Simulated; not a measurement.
# TaTi4: one candidate of a structure search

Aim: relax a trial structure of TaTi4 and see where it ends.

Program: an electronic-structure code. Level of theory: DFT PBE, scalar-relativistic, plane waves, PAW. These are calculated values, not measurements.

### 1 The structure to begin with

Symmetry: Im-3m, No. 229, cubic system. Conventional cell: a = 5.667 Å, b = 5.667 Å, c = 5.667 Å, α = 90.00°, β = 90.00°, γ = 90.00°. Ti (site symmetry -3m) has 2 Ta at 2.45 Å as nearest neighbours. Ta (site symmetry m-3m) is surrounded by 8 Ti at 2.45 Å.

Coordinates:

```cif
data_structure
_symmetry_space_group_name_H-M 'P 1'
_symmetry_Int_Tables_number 1
_cell_length_a 4.9079
_cell_length_b 4.9079
_cell_length_c 4.9079
_cell_angle_alpha 109.471
_cell_angle_beta 109.471
_cell_angle_gamma 109.471
_cell_volume 91.01
loop_
_atom_site_label
_atom_site_type_symbol
_atom_site_fract_x
_atom_site_fract_y
_atom_site_fract_z
_atom_site_occupancy
Ti1 Ti 0.50000 0.50000 0.50000 1
Ti2 Ti 0.00000 0.00000 0.50000 1
Ti3 Ti 0.00000 0.50000 0.00000 1
Ti4 Ti 0.50000 0.00000 0.00000 1
Ta1 Ta 0.00000 0.00000 0.00000 1
```

Recipe of the guess: random cell by space group and Wyckoff sites (Im-3m, No. 229). Its size is a rough estimate.

### 2 Probe: one point on a coarse mesh

input.yaml

```yaml
crystal:
  lattice:
    - [-2.83359413, 2.83359413, 2.83359413]
    - [2.83359413, -2.83359413, 2.83359413]
    - [2.83359413, 2.83359413, -2.83359413]
  atoms:
    - { symbol: Ti, position: [0.5, 0.5, 0.5] }
    - { symbol: Ti, position: [0.0, 0.0, 0.5] }
    - { symbol: Ti, position: [0.0, 0.5, 0.0] }
    - { symbol: Ti, position: [0.5, 0.0, 0.0] }
    - { symbol: Ta, position: [0.0, 0.0, 0.0] }
basis:
  ecutwfc: 420
kpoints:
  mp_grid: { grid: [4, 4, 4] }
hamiltonian:
  xc: pbe
scf:
  occupations: { method: gaussian, width: 0.1 }
  lower_state_search: "off"
output:
  forces: true
  stress: true
  eigenvalues: true
```

Started as:

```
$ dft run input.yaml --threads 1 --pin off --max-ram 2560MiB --backend cpu --events-out ev --progress --plain --runs-dir out
```

Output, cut to the lines that bear on the results:

```text
Warning: RAYON_NUM_THREADS=1 ignored (pool sized by the plan → 1); use --threads N
[...]
Pseudopotentials: kind: paw
Pseudopotential: Ti, paw, valence charge 12, recommended cutoff 420 eV (normal), Ti.paw
Pseudopotential: Ta, paw, valence charge 13, recommended cutoff 420 eV (normal), Ta.paw
Functional definition: PBE
[...]
Crystal: 5 atoms, lattice volume = 91.007 Å³
Basis set: ecut = 420 eV, 1745 PW (Γ), exchange–correlation on 72×72×72 points (8 copies of the dense FFT grid, shifted against one another)
Bands: 37, of which v1, the nominal top of the filled ones, is band 31 counted from 1 (30 counted from 0)
Symmetry: 48 space group operations
Space group: Im-3m (ITA 229), of the structure as read, at distance tolerance 4.5e-5 Å
[...]
SCF converged after 7 iterations
Free energy (F): -19925.043283 eV
[...]
E sigma→0 (E₀):  -19925.023434 eV
Entropy (-TS):   -0.039699 eV (-7.940 meV/atom)
Fermi energy:    13.683718 eV
[...]
--- Forces (eV/Å), atoms counted from 1 ---
  atom   1  Ti     0.00000000     0.00000000     0.00000000
  atom   2  Ti     0.00000000    -0.00000000    -0.00000000
  atom   3  Ti     0.00000000    -0.00000000    -0.00000000
  atom   4  Ti     0.00000000    -0.00000000    -0.00000000
  atom   5  Ta    -0.00000000     0.00000000    -0.00000000
[...]
--- Stress (GPa, compression-positive) ---
       17.676867       0.000000      -0.000000
       -0.000000      17.676867       0.000000
       -0.000000      -0.000000      17.676867
  P = ⅓ Tr σ = 17.6769 GPa (176.769 kbar)
--- Band table (eV; the first three rows and the last of 8) ---
[...]
```

It took 1 s on 1 thread of Intel Xeon 6975P-C (Granite Rapids), shared host; peak memory 0.39 GiB.

The probe gives pressure 17.7 GPa, largest force 0.00 eV/Å, gap on this mesh none (metal). A guess like this is first relaxed loosely on the coarse mesh.

(Continued in part 2 of 3.)
